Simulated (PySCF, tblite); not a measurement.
**C₄H₉FGeO: geometry, infrared bands and NMR shifts**

Wanted: the infrared bands and NMR shifts of C₄H₉FGeO (`CO[C@@H]1[CH2][GeH2][C@H]1F`), by calculation.

Programs: tblite 0.8.0 and PySCF 2.14.0, with density-fitted response routines of our own. Each step states its level of theory. These are calculated values for one molecule in the gas phase, unless marked as measured. Atoms count from 0, in the outputs and in this text.

## (1) The starting structure

16 atoms, charge 0, multiplicity 1; geometry from: force field or distance geometry start.

Bonds of the start (Å): C0–O1 1.40, O1–C2 1.43, C2–C3 1.53, C3–Ge4 1.93, Ge4–C5 1.94, C5–F6 1.38, C5–C2 1.53, C0–H7 1.12, C0–H8 1.11, C0–H9 1.12, C2–H10 1.12, C3–H11 1.10, C3–H12 1.13, Ge4–H13 1.56, Ge4–H14 1.54, C5–H15 1.10.

## (2) Geometry optimisation with GFN2-xTB

The job: settings as JSON, then the geometry in Å.

```
{"job": {"kind": "relax", "xc": "GFN2-xTB", "basis": "xTB"}, "charge": 0, "multiplicity": 1}
C     -2.404600     0.236400     0.102600
O     -1.165200     0.887800     0.029300
C     -0.136900    -0.006100     0.476800
C      1.138200     0.779500     0.774000
Ge     2.193700    -0.078400    -0.595000
C      0.410400    -0.833000    -0.691900
F      0.439700    -2.178500    -0.389700
H     -2.690400     0.034600     1.162900
H     -2.417000    -0.703000    -0.492800
H     -3.185500     0.915000    -0.318800
H     -0.439100    -0.630100     1.350100
H      1.040800     1.861700     0.606400
H      1.532400     0.538700     1.802500
H      2.511600     0.869700    -1.791200
H      3.244400    -1.056600    -0.038000
H     -0.080100    -0.628800    -1.651900
```

Started as:

```sh
$ OMP_NUM_THREADS=1 python probes_run.py task.json out
```

One launch serves the whole session: the jobs run in the order shown.

The log of the run:

```text
step      E/eV     max force
  0    -648.02072    2.251
  1    -648.19078    0.733
  2    -648.27211    0.711
  3    -648.33479    0.593
  4    -648.38989    0.590
  5    -648.42266    0.387
  6    -648.44148    0.352
  7    -648.45367    0.242
  8    -648.46337    0.256
  9    -648.46990    0.214
 10    -648.47399    0.151
 11    -648.47710    0.145
 12    -648.48007    0.155
 13    -648.48229    0.117
 14    -648.48361    0.102
 15    -648.48450    0.086
 16    -648.48524    0.075
 17    -648.48579    0.056
 18    -648.48614    0.046
 19    -648.48645    0.053
 20    -648.48686    0.065
 21    -648.48734    0.066
 22    -648.48776    0.049
 23    -648.48810    0.053
 24    -648.48842    0.055
 25    -648.48879    0.050
 26    -648.48917    0.044
 27    -648.48949    0.041
 28    -648.48975    0.043
 29    -648.48999    0.040
 30    -648.49020    0.031
 31    -648.49035    0.026
 32    -648.49046    0.030
 33    -648.49059    0.032
 34    -648.49076    0.036
 35    -648.49094    0.041
 36    -648.49111    0.033
 37    -648.49129    0.042
 38    -648.49154    0.058
 39    -648.49196    0.071
 40    -648.49255    0.097
 41    -648.49319    0.091
 42    -648.49379    0.052
 43    -648.49426    0.074
 44    -648.49466    0.070
 45    -648.49506    0.059
 46    -648.49542    0.050
 47    -648.49571    0.045
 48    -648.49602    0.068
 49    -648.49639    0.074
 50    -648.49664    0.075
 51    -648.49708    0.049
 52    -648.49732    0.032
 53    -648.49748    0.030
 54    -648.49762    0.028
 55    -648.49780    0.030
 56    -648.49793    0.029
 57    -648.49805    0.035
 58    -648.49820    0.036
 59    -648.49844    0.034
 60    -648.49874    0.048
 61    -648.49902    0.050
 62    -648.49926    0.044
 63    -648.49954    0.044
 64    -648.49993    0.057
 65    -648.50041    0.072
 66    -648.50084    0.073
 67    -648.50127    0.057
 68    -648.50178    0.054
 69    -648.50229    0.052
 70    -648.50288    0.058
 71    -648.50342    0.055
 72    -648.50403    0.063
 73    -648.50491    0.087
 74    -648.50519    0.147
 75    -648.50688    0.108
 76    -648.50766    0.067
 77    -648.50873    0.061
 78    -648.50918    0.073
 79    -648.51027    0.096
 80    -648.51259    0.104
 81    -648.51407    0.094
 82    -648.51497    0.092
 83    -648.51562    0.097
 84    -648.51630    0.074
 85    -648.51688    0.053
 86    -648.51758    0.056
 87    -648.51842    0.055
 88    -648.51913    0.082
 89    -648.51963    0.078
 90    -648.52015    0.067
 91    -648.52093    0.072
 92    -648.52182    0.073
 93    -648.52264    0.058
 94    -648.52320    0.055
 95    -648.52352    0.043
 96    -648.52385    0.034
 97    -648.52413    0.030
 98    -648.52430    0.026
 99    -648.52440    0.025
100    -648.52449    0.025
101    -648.52460    0.028
102    -648.52471    0.023
103    -648.52481    0.016
104    -648.52484    0.015
105    -648.52489    0.016
106    -648.52494    0.021
107    -648.52501    0.019
108    -648.52505    0.014
109    -648.52507    0.012
110    -648.52510    0.010
111    -648.52512    0.011
112    -648.52514    0.011
113    -648.52516    0.013
114    -648.52519    0.014
115    -648.52522    0.017
116    -648.52528    0.026
117    -648.52534    0.027
118    -648.52539    0.016
119    -648.52542    0.010
```

Relaxation path: (not every step is listed)

```csv
step,energy from step 0 (eV),largest force (eV/Å)
0,0.0000,2.2511
1,-0.1701,0.7325
2,-0.2514,0.7108
3,-0.3141,0.5931
4,-0.3692,0.5896
5,-0.4019,0.3868
6,-0.4208,0.3517
7,-0.4330,0.2417
8,-0.4427,0.2559
18,-0.4654,0.0458
28,-0.4690,0.0430
38,-0.4708,0.0576
48,-0.4753,0.0684
58,-0.4775,0.0365
68,-0.4811,0.0543
78,-0.4885,0.0726
88,-0.4984,0.0821
98,-0.5036,0.0260
108,-0.5043,0.0141
114,-0.5045,0.0137
115,-0.5045,0.0167
116,-0.5046,0.0261
117,-0.5046,0.0273
118,-0.5047,0.0157
119,-0.5047,0.0102
```

Close pairs (by a distance rule), those that changed most:

| bond | before (Å) | after (Å) | change (Å) |
| --- | --- | --- | --- |
| Ge4–C5 | 1.939 | 1.998 | +0.059 |
| C3–Ge4 | 1.930 | 1.984 | +0.054 |
| Ge4–H13 | 1.559 | 1.506 | -0.053 |
| C3–H12 | 1.127 | 1.086 | -0.041 |
| Ge4–H14 | 1.540 | 1.502 | -0.038 |
| O1–C2 | 1.434 | 1.403 | -0.031 |
| C0–H9 | 1.117 | 1.088 | -0.029 |
| C0–H7 | 1.117 | 1.097 | -0.020 |

The next job starts from the end point, and lists it.

## (3) Infrared spectrum with GFN2-xTB

The job: settings as JSON, then the geometry in Å.

```
{"job": {"kind": "ir", "xc": "GFN2-xTB", "basis": "xTB"}, "charge": 0, "multiplicity": 1}
C     -2.426588     0.069930     0.257507
O     -1.249221     0.839894     0.290768
C     -0.077818     0.078149     0.421606
C      1.142069     0.984178     0.665014
Ge     2.263368    -0.203604    -0.460254
C      0.363060    -0.683304    -0.847254
F      0.000159    -2.014059    -0.836638
H     -2.543009    -0.511702     1.180296
H     -2.435937    -0.619694    -0.593431
H     -3.251552     0.773066     0.163261
H     -0.191727    -0.654814     1.234446
H      0.963089     1.949156     0.193212
H      1.363184     1.150455     1.715575
H      3.117550     0.371585    -1.559500
H      3.026302    -1.279026     0.258553
H     -0.070527    -0.241266    -1.747751
```

The log of the run:

```text
mode    cm-1     km/mol
  1      60.8      1.39
  2     100.9      5.81
  3     168.5      1.70
  4     204.3      6.35
  5     227.5      2.03
  6     294.9     15.15
  7     347.7     10.90
  8     390.0     16.34
  9     430.0      8.07
 10     464.9      3.70
 11     527.4      3.23
 12     543.0    179.91
 13     640.8     21.28
 14     673.3     21.95
 15     750.0     43.53
 16     800.1    219.90
 17     905.4     28.56
 18    1000.3     57.76
 19    1036.1     11.31
 20    1044.5     36.65
 21    1081.9     44.30
 22    1094.3     32.76
 23    1130.3     36.68
 24    1134.8      5.01
 25    1151.5     18.43
 26    1194.0     21.02
 27    1237.6     16.69
 28    1280.5      2.04
 29    1324.9     25.40
 30    1408.2      0.25
 31    1434.3      5.50
 32    1470.2      5.40
 33    1489.4      3.91
 34    1924.0    244.30
 35    2015.4    460.21
 36    2855.6     57.16
 37    2906.0     48.69
 38    2934.5     42.30
 39    2935.1     34.22
 40    2991.6     18.46
 41    3009.2     19.80
 42    3028.0     22.47
```

Which atoms move in the most intense modes:

```csv
cm⁻¹,km/mol,atoms
543,179.9,"H14 55 %, H13 33 %"
800,219.9,"H14 50 %, H13 44 %"
1000,57.8,"C2 31 %, C0 14 %, O1 12 %, H9 12 %"
1082,44.3,"H15 24 %, O1 16 %, C0 15 %, C2 14 %"
1924,244.3,"H13 72 %, H14 27 %"
2015,460.2,"H14 72 %, H13 27 %"
2856,57.2,H10 93 %
2906,48.7,"H7 78 %, H8 14 %"
```

## (4) Shielding tensors: PBE0/pcSseg-1

The job, as its differences from that of step 3:

```diff
@@ -1,2 +1,2 @@
-{"job": {"kind": "ir", "xc": "GFN2-xTB", "basis": "xTB"}, "charge": 0, "multiplicity": 1}
+{"job": {"kind": "nmr", "xc": "PBE0", "basis": "pcSseg-1"}, "charge": 0, "multiplicity": 1}
 C     -2.426588     0.069930     0.257507
```

Method: GIAO PBE0/pcSseg-1 NMR shielding, non-relativistic, gas phase.

The log of the run:

```text
coarse grid: 60864 points
cycle   1  E = -2408.8512269415  dE =  1.609e-01  |g| = 1.078e+00  |ddm| = 3.619e+00
cycle   2  E = -2408.7235267952  dE =  1.277e-01  |g| = 1.344e+00  |ddm| = 1.582e+00
cycle   3  E = -2408.9706772849  dE = -2.472e-01  |g| = 1.786e-01  |ddm| = 1.121e+00
cycle   4  E = -2408.9755346931  dE = -4.857e-03  |g| = 6.737e-02  |ddm| = 1.501e-01
cycle   5  E = -2408.9761224555  dE = -5.878e-04  |g| = 1.097e-02  |ddm| = 4.829e-02
cycle   6  E = -2408.9761467123  dE = -2.426e-05  |g| = 3.206e-03  |ddm| = 1.205e-02
cycle   7  E = -2408.9761486286  dE = -1.916e-06  |g| = 7.162e-04  |ddm| = 2.944e-03
final grid: 129032 points
cycle   8  E = -2408.9761449424  dE = -2.146e-08  |g| = 8.204e-04  |ddm| = 1.841e-03
cycle   9  E = -2408.9761448655  dE =  7.684e-08  |g| = 1.048e-03  |ddm| = 1.515e-03
cycle  10  E = -2408.9761450741  dE = -2.086e-07  |g| = 8.448e-05  |ddm| = 8.117e-04
cycle  11  E = -2408.9761450754  dE = -1.328e-09  |g| = 2.124e-05  |ddm| = 7.564e-05
cycle  12  E = -2408.9761450755  dE = -6.639e-11  |g| = 2.608e-06  |ddm| = 1.498e-05
converged SCF energy = -2408.9761450755

GIAO shielding tensors (ppm)
atom      isotropic    diamagn.    paramagn.     s11        s22        s33       span
  0 C      128.157     244.734    -116.577     95.759    106.308    182.405     86.646
  1 O      272.121     396.546    -124.425    239.866    260.742    315.753     75.887
  2 C       98.864     247.201    -148.337     77.458     86.702    132.433     54.975
  3 C      171.282     249.809     -78.528    152.496    162.531    198.818     46.323
  4 Ge    1526.480    2756.201   -1229.721   1423.229   1555.816   1600.393    177.164
  5 C       83.159     247.047    -163.888     42.558     73.806    133.112     90.554
  6 F      378.337     474.527     -96.191    298.957    383.038    453.015    154.058
  7 H       28.404      29.236      -0.832     24.939     25.769     34.502      9.563
  8 H       28.024      29.972      -1.948     23.935     26.595     33.542      9.607
  9 H       27.984      28.349      -0.365     23.912     25.458     34.583     10.671
 10 H       27.604      32.765      -5.161     25.268     28.216     29.329      4.061
 11 H       30.265      30.357      -0.092     26.491     28.446     35.858      9.367
 12 H       29.753      29.924      -0.172     25.458     26.592     37.208     11.750
 13 H       27.275      28.287      -1.012     20.878     21.745     39.200     18.322
 14 H       27.453      28.843      -1.389     21.173     22.617     38.570     17.398
 15 H       26.207      30.699      -4.492     24.646     25.925     28.049      3.404
```

Wall time 1.9 min (1 thread of Intel Xeon at 2.50GHz, shared host); peak memory 0.77 GiB.

The references, computed at this level on geometries of the same kind, shield at (ppm): ¹H TMS 31.72, ¹³C TMS 186.9, ¹⁹F CFCl3 170.9, ¹⁷O H2O 336.1, ⁷³Ge GeMe4 1331. Their shielding less the atom's gives the shift. The references are single molecules in the gas phase, so shifts against H2O, NH3, PH3, H3PO4 or CFCl3 are not on the usual liquid scales and can be off by tens of ppm. Atoms listed in one row are averaged.

```csv
atoms,environment,σ (ppm),δ (ppm)
C5,sp3 CH bonded to F and Ge,83.2,103.8
C2,sp3 CH bonded to O,98.9,88.1
C0,methyl carbon bonded to O,128.2,58.8
C3,sp3 CH2 bonded to Ge,171.3,15.6
H15,hydrogen on an sp3 CH bonded to F and Ge,26.21,5.51
H13,"hydrogen on a germanium bonded to 2 C, in a 4-membered ring",27.27,4.44
H14,"hydrogen on a germanium bonded to 2 C, in a 4-membered ring",27.45,4.26
H10,hydrogen on an sp3 CH bonded to O,27.60,4.11
"H7, H8, H9",hydrogen on a methyl carbon bonded to O,28.14,3.58
H12,hydrogen on an sp3 CH2 bonded to Ge,29.75,1.96
H11,hydrogen on an sp3 CH2 bonded to Ge,30.26,1.45
O1,ether oxygen,272.1,64.0
Ge4,"germanium bonded to 2 C, 2 H, in a 4-membered ring",1526,-196
F6,fluorine on an sp3 carbon,378.3,-207.4
```

Charges from the same density, by scheme (e):

```csv
atoms,Mulliken,IAO,Hirshfeld,ESP fit
C0,-0.03,-0.20,-0.04,-0.16
O1,-0.50,-0.39,-0.14,-0.36
C2,0.03,0.08,0.03,0.34
C3,-0.39,-0.51,-0.16,-0.56
Ge4,0.38,0.58,0.33,0.38
C5,0.00,-0.07,-0.03,-0.16
F6,-0.33,-0.32,-0.13,-0.22
```

Mayer bond orders: C0–O1 0.93, O1–C2 0.92, C2–C3 0.96, C3–Ge4 0.97, Ge4–C5 0.90, C5–F6 0.84, C5–C2 0.94.

Ring of atoms C2, C3, Ge4, C5: NICS(0) -4.4, NICS(1) -2.9, NICS(1)zz 2.5 ppm (means of both faces).

Orbitals, density, ELF and potential are computed afterwards from the orbital file.

Frontier orbitals at PBE0/pcSseg-1, with the share of their density that lies nearest to each atom:

```csv
orbital,energy (eV),lies on
HOMO,-7.17,O1 42 %; C5 17 %; F6 9 %
LUMO,0.34,"Ge4 25 %; H13, H14 about 17 % each; C3, C5 about 10 % each"
```

ELF in a plane through or near 6 of the atoms.

Values, 10 rows by 14 columns:
```
0.00 0.00 0.00 0.00 0.00 0.00 0.00 0.00 0.00 0.00 0.00 0.00 0.00 0.00
0.00 0.00 0.00 0.00 0.00 0.01 0.01 0.00 0.00 0.00 0.00 0.00 0.00 0.00
0.00 0.00 0.00 0.00 0.03 0.44 0.32 0.03 0.00 0.00 0.00 0.00 0.00 0.00
0.00 0.00 0.00 0.05 0.26 0.64 0.59 0.06 0.63 0.42 0.01 0.05 0.00 0.00
0.00 0.00 0.05 0.24 0.48 0.90 0.87 0.46 0.74 0.66 0.66 0.80 0.07 0.00
0.00 0.01 0.17 0.27 0.48 0.18 0.66 0.86 0.14 0.51 0.36 0.29 0.02 0.00
0.00 0.00 0.09 0.32 0.19 0.85 0.17 0.42 0.01 0.99 0.97 0.06 0.00 0.00
0.00 0.00 0.01 0.03 0.08 0.05 0.39 0.65 0.09 0.26 0.57 0.00 0.00 0.00
0.00 0.00 0.00 0.00 0.00 0.00 0.21 0.27 0.01 0.00 0.00 0.00 0.00 0.00
0.00 0.00 0.00 0.00 0.00 0.00 0.00 0.00 0.00 0.00 0.00 0.00 0.00 0.00
```
The map spans 11.8 Å across and 9.4 Å up, centred on the molecule. Atoms in the plane (x, y in Å): C0 (2.4, 0.0), C2 (0.1, 0.3), C3 (-1.1, 1.3), Ge4 (-2.3, -0.3), C5 (-0.5, -1.1), H8 (2.3, -1.1).

log10 of the density (e/Å³) in the same plane.

Values, 10 rows by 14 columns:
```
-4.0 -4.0 -4.0 -4.0 -4.0 -4.0 -4.0 -4.0 -4.0 -4.0 -4.0 -4.0 -4.0 -4.0
-4.0 -4.0 -4.0 -4.0 -3.3 -2.7 -2.7 -3.2 -4.0 -4.0 -4.0 -4.0 -4.0 -4.0
-4.0 -4.0 -4.0 -3.2 -2.2 -1.3 -1.3 -2.1 -2.7 -3.2 -3.7 -4.0 -4.0 -4.0
-4.0 -3.9 -3.0 -2.1 -1.2 -0.1  0.0 -1.1 -0.8 -1.1 -2.0 -2.3 -3.3 -4.0
-4.0 -3.0 -2.1 -1.1 -0.4  0.1  0.2  0.1  0.5  0.0 -0.2 -0.9 -2.3 -3.9
-3.9 -2.7 -1.5 -0.4  2.4  0.0  0.0  0.1 -0.6  0.1  0.1 -1.1 -2.5 -4.0
-4.0 -2.8 -1.8 -0.9 -0.3 -0.3  0.6 -0.2 -1.3 -0.3 -0.4 -1.8 -3.2 -4.0
-4.0 -3.6 -2.7 -2.2 -1.8 -1.4 -0.3 -0.1 -1.4 -1.8 -1.9 -2.9 -4.0 -4.0
-4.0 -4.0 -4.0 -3.5 -3.2 -2.7 -1.6 -1.4 -2.5 -3.6 -3.7 -4.0 -4.0 -4.0
-4.0 -4.0 -4.0 -4.0 -4.0 -4.0 -4.0 -4.0 -4.0 -4.0 -4.0 -4.0 -4.0 -4.0
```
The map spans 11.8 Å across and 9.4 Å up, centred on the molecule. Atoms in the plane (x, y in Å): C0 (2.4, 0.0), C2 (0.1, 0.3), C3 (-1.1, 1.3), Ge4 (-2.3, -0.3), C5 (-0.5, -1.1), H8 (2.3, -1.1).

On the surface of density 0.002 e/bohr³ the electrostatic potential runs from -1.33 V near O1 to 1.10 V near Ge4.

## (5) Results

```
                                                              quantity                                         value
                             strongest single infrared mode (GFN2-xTB)                         2015 cm⁻¹, 460 km/mol
                                          zero-point energy (GFN2-xTB)                                 73.8 kcal/mol
                                ¹³C shifts against TMS (PBE0/pcSseg-1)                   103.8, 88.1, 58.8, 15.6 ppm
¹H shifts against TMS (PBE0/pcSseg-1, means over atoms taken as alike)  5.51, 4.44, 4.26, 4.11, 3.58, 1.96, 1.45 ppm
                                ¹⁷O shifts against H2O (PBE0/pcSseg-1)                                      64.0 ppm
                             ⁷³Ge shifts against GeMe4 (PBE0/pcSseg-1)                                      -196 ppm
                              ¹⁹F shifts against CFCl3 (PBE0/pcSseg-1)                                    -207.4 ppm
                                 surface potential, least and greatest                            -1.33 V and 1.10 V
```

**Reading.** Over 119 steps the energy fell by 0.505 eV; of the close pairs, Ge4–C5 changed most, 1.939 to 1.998 Å. No mode is imaginary among the 42: a minimum at this level. The strongest single mode, at 2015 cm⁻¹, moves mainly H14. Unscaled tight-binding wavenumbers are off by several per cent, some by more. Its intensities can rank the bands wrongly. The most deshielded hydrogen is H15 (hydrogen on an sp3 CH bonded to F and Ge), at 5.51 ppm: its carbon carries F, an electronegative neighbour. At PBE0/pcSseg-1: The widest tensor belongs to Ge4: span 177 ppm, with a paramagnetic part of -1230 ppm. Spin-orbit coupling is left out, which matters for shieldings and couplings at and beside the heavy atoms.
